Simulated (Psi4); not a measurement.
**Si2H4ClF (SMILES F[SiH]([SiH3])Cl) at HF/STO-3G**

What is the vertical singlet–triplet gap of Si2H4ClF at HF/STO-3G? 

The calculation is run with Psi4 1.11.

1 further run of the same task is left out (set aside as unsound or not needed). Runs told in other sessions of the task aren't counted.

## Step 1: The molecule

The species is Si2H4ClF (8 atoms), meant as a singlet with charge 0. As SMILES, `F[SiH]([SiH3])Cl`. The shape is that of a PBE0-D4/def2-TZVP optimisation.

Bond lengths: F1–Si2 1.597 Å, Si2–Si3 2.339 Å, Si2–Cl4 2.049 Å, Si2–H5 1.481 Å, Si3–H6 1.487 Å, Si3–H7 1.486 Å, Si3–H8 1.485 Å. Some angles: F1–Si2–Si3 109.8°, F1–Si2–Cl4 107.9°, Si3–Si2–Cl4 109.0°, F1–Si2–H5 107.2°, Si3–Si2–H5 115.4°, Cl4–Si2–H5 107.3°, Si2–Si3–H6 110.0°, Si2–Si3–H7 108.3°, Si2–Si3–H8 109.2°, H6–Si3–H7 109.5°.

## Step 2: A single-point energy at HF/STO-3G

job.json reads:

```json
{
 "schema_name": "qcschema_input",
 "schema_version": 1,
 "molecule": {
  "schema_name": "qcschema_molecule",
  "schema_version": 2,
  "symbols": ["F", "Si", "Si", "Cl", "H", "H", "H", "H"],
  "geometry": [-2.51144602, 3.3954599, 0.30462385, -0.72357613, 1.53596939, -1.26177013, 1.01856238, -1.49855282, 1.4386485, -2.89902885, -0.24585337, -3.92288246, 1.12741061, 3.12825263, -2.63106568, 2.56190171, -0.24774309, 3.42475066, 2.65223062, -3.20081811, -0.08390384, -1.05182156, -2.97461789, 2.62596342],
  "molecular_charge": 0,
  "molecular_multiplicity": 1,
  "fix_symmetry": "c1",
  "fix_com": true,
  "fix_orientation": true
 },
 "driver": "energy",
 "model": {
  "method": "hf",
  "basis": "STO-3G"
 },
 "keywords": {
  "puream": true,
  "e_convergence": 1e-09,
  "d_convergence": 1e-08,
  "scf_type": "pk"
 }
}
```

Command:

```console
$ psi4 --qcschema job.json -n 1 --memory 2200MB
```

stdout:

```text
[...]
  Running in c1 symmetry.
[...]
  Nuclear repulsion =  276.204993575526203
[...]
  Multiplicity = 1
[...]
  Nalpha       = 29
  Nbeta        = 29
[...]
    Number of basis functions: 36
[...]
   @RHF iter   1: -1126.15792018001662   -2.55645e+00   7.75274e-03 ADIIS/DIIS
[...]
   @RHF iter  10: -1126.23689341999170   -1.81899e-12   3.15546e-09 DIIS
[...]
    Orbital Energies [Eh]
    ---------------------
    Doubly Occupied:
       1A   -103.624698     2A    -68.074762     3A    -67.985901
       4A    -25.864706     5A    -10.319389     6A     -7.763033
       7A     -7.757783     8A     -7.757729     9A     -6.055413
      10A     -5.973413    11A     -4.080835    12A     -4.080178
      13A     -4.079077    14A     -3.999064    15A     -3.997993
      16A     -3.997963    17A     -1.467974    18A     -1.003977
      19A     -0.726143    20A     -0.641853    21A     -0.524736
      22A     -0.502585    23A     -0.483128    24A     -0.446298
      25A     -0.441192    26A     -0.414479    27A     -0.395803
      28A     -0.379358    29A     -0.326234
[...]
  @RHF Final Energy: -1126.23689341999170
   => Energetics <=
    Nuclear Repulsion Energy =            276.2049935755262027
    One-Electron Energy =               -2118.5523784029210219
    Two-Electron Energy =                 716.1104914074030603
    Total Energy =                      -1126.2368934199917021
[...]
 Multipole Moments:
 ------------------------------------------------------------------------------------
     Multipole            Electronic (a.u.)      Nuclear  (a.u.)        Total (a.u.)
 ------------------------------------------------------------------------------------
 L = 1.  Multiply by 2.5417464519 to convert [e a0] to [Debye]
 Dipole X            :         63.4315223          -62.4669758            0.9645465
 Dipole Y            :        -23.4943672           23.6085373            0.1141702
 Dipole Z            :         58.8866804          -58.1353454            0.7513349
 Magnitude           :                                                    1.2279613
[...]
```

The result, in JSON:

```text
{
 "driver": "energy",
 "model": {
  "method": "hf",
  "basis": "STO-3G"
 },
 "success": true,
 "return_result": -1126.2368934199917,
 "properties": {
  "calcinfo_nbasis": 36,
  "calcinfo_nmo": 36,
  "calcinfo_nalpha": 29,
  "calcinfo_nbeta": 29,
  "calcinfo_natom": 8,
  "nuclear_repulsion_energy": 276.2049935755262,
  "return_energy": -1126.2368934199917,
  "scf_one_electron_energy": -2118.552378402921,
  "scf_two_electron_energy": 716.1104914074031,
  "scf_dipole_moment": [0.9645465287358093, 0.11417016906418098, 0.7513349403491105],
  "scf_total_energy": -1126.2368934199917,
  "scf_iterations": 10
 }
}
```

It took 0.92 s on 1 thread of AMD EPYC 9R45 (Zen 5), shared host; peak memory 0.18 GiB.

## Step 3: The triplet: energy and forces at UHF/STO-3G

clfh4si2.xyz reads:

```xyz
8
ClFH4Si2
F     -1.329000     1.796800     0.161200
Si    -0.382900     0.812800    -0.667700
Si     0.539000    -0.793000     0.761300
Cl    -1.534100    -0.130100    -2.075900
H      0.596600     1.655400    -1.392300
H      1.355700    -0.131100     1.812300
H      1.403500    -1.693800    -0.044400
H     -0.556600    -1.574100     1.389600
```

job.py reads:

```python
import psi4

psi4.set_memory('2200 MB')
psi4.set_num_threads(1)
psi4.set_output_file('output.dat', False)

with open('clfh4si2.xyz') as f:
    atoms = ''.join(f.readlines()[2:])
geom = psi4.geometry('0 3\n' + atoms + 'symmetry c1')

options = {'basis': 'STO-3G', 'reference': 'uhf', 'puream': True, 'e_convergence': 1e-09, 'd_convergence': 1e-08, 'scf_type': 'pk', 'maxiter': 100}
psi4.set_options(options)

E, wfn = psi4.gradient('scf', return_wfn=True)
print('gradient / Eh bohr^-1')
print(E.np.round(6))
print(f'energy = {wfn.energy():.10f} Eh')
```

Command:

```console
$ python job.py
```

output.dat, cut to the lines that bear on the results:

```text
[...]
  Running in c1 symmetry.
[...]
  Nuclear repulsion =  276.204993495700592
[...]
  Multiplicity = 3
[...]
  Nalpha       = 30
  Nbeta        = 28
[...]
    Number of basis functions: 36
[...]
   @UHF iter   1: -1125.78840941435101   -2.18694e+00   7.63034e-03 DIIS/ADIIS
[...]
   @UHF iter  19: -1125.91223847186620   -1.36424e-12   5.41915e-09 DIIS
[...]
   @S^2 Observed:                2.008099195E+00
[...]
  @UHF Final Energy: -1125.91223847186620
   => Energetics <=
    Nuclear Repulsion Energy =            276.2049934957005917
    One-Electron Energy =               -2118.9346021435380862
    Two-Electron Energy =                 716.8173701759712912
    Total Energy =                      -1125.9122384718662033
  UHF NO Occupations:
  HONO-2 :   28  A 1.9982069
  HONO-1 :   29  A 1.0000000
  HONO-0 :   30  A 1.0000000
  LUNO+0 :   31  A 0.0017931
  LUNO+1 :   32  A 0.0010460
[...]
 Multipole Moments:
 ------------------------------------------------------------------------------------
     Multipole            Electronic (a.u.)      Nuclear  (a.u.)        Total (a.u.)
 ------------------------------------------------------------------------------------
 L = 1.  Multiply by 2.5417464519 to convert [e a0] to [Debye]
 Dipole X            :         -5.6035985            6.5030866            0.8994881
 Dipole Y            :          4.0393742           -3.6919599            0.3474143
 Dipole Z            :         -3.6971272            4.5109509            0.8138237
 Magnitude           :                                                    1.2617783
[...]
  -Total Gradient:
     Atom            X                  Y                   Z
    ------   -----------------  -----------------  -----------------
       1        0.003103465649    -0.011422098070    -0.008792269150
       2        0.032411589654    -0.124079397742     0.108956413719
       3       -0.091956111810     0.133846277810    -0.148852512412
       4        0.042979536012     0.017795825379     0.049685285456
       5        0.006943132664    -0.004807208376    -0.010614573209
       6        0.010496659891     0.020343186828     0.012983957201
       7        0.018588826501    -0.018606370541    -0.015229806965
       8       -0.022567098553    -0.013070215284     0.011863505349
[...]
```

The script printed:

```text
gradient / Eh bohr^-1
[[ 0.003103 -0.011422 -0.008792]
 [ 0.032412 -0.124079  0.108956]
 [-0.091956  0.133846 -0.148853]
 [ 0.04298   0.017796  0.049685]
 [ 0.006943 -0.004807 -0.010615]
 [ 0.010497  0.020343  0.012984]
 [ 0.018589 -0.018606 -0.01523 ]
 [-0.022567 -0.01307   0.011864]]
energy = -1125.9122384719 Eh
```

Wall time 1.1 s (1 thread of AMD EPYC 9R45 (Zen 5), shared host); peak memory 0.18 GiB.

## Step 4: Summary of results

At HF/STO-3G:

```
                                        quantity           value
                           singlet: total energy  -1126.23689 Eh
                          singlet: dipole moment          3.12 D
                            singlet: HOMO energy        -8.88 eV
                            singlet: LUMO energy         8.91 eV
                          singlet: HOMO–LUMO gap        17.78 eV
                           triplet: total energy  -1125.91224 Eh
                          triplet: dipole moment          3.21 D
     triplet: HOMO energy (highest over α and β)        -0.59 eV
      triplet: LUMO energy (lowest over α and β)         0.27 eV
                                   triplet: ⟨S²⟩           2.008
               triplet: largest force on an atom     11.328 eV/Å
vertical energy of the triplet above the singlet        8.834 eV
```

What this shows: At this shape the triplet lies 8.83 eV (852 kJ/mol) above the singlet. In a minimal basis such a difference can be off by several eV, whatever the method.
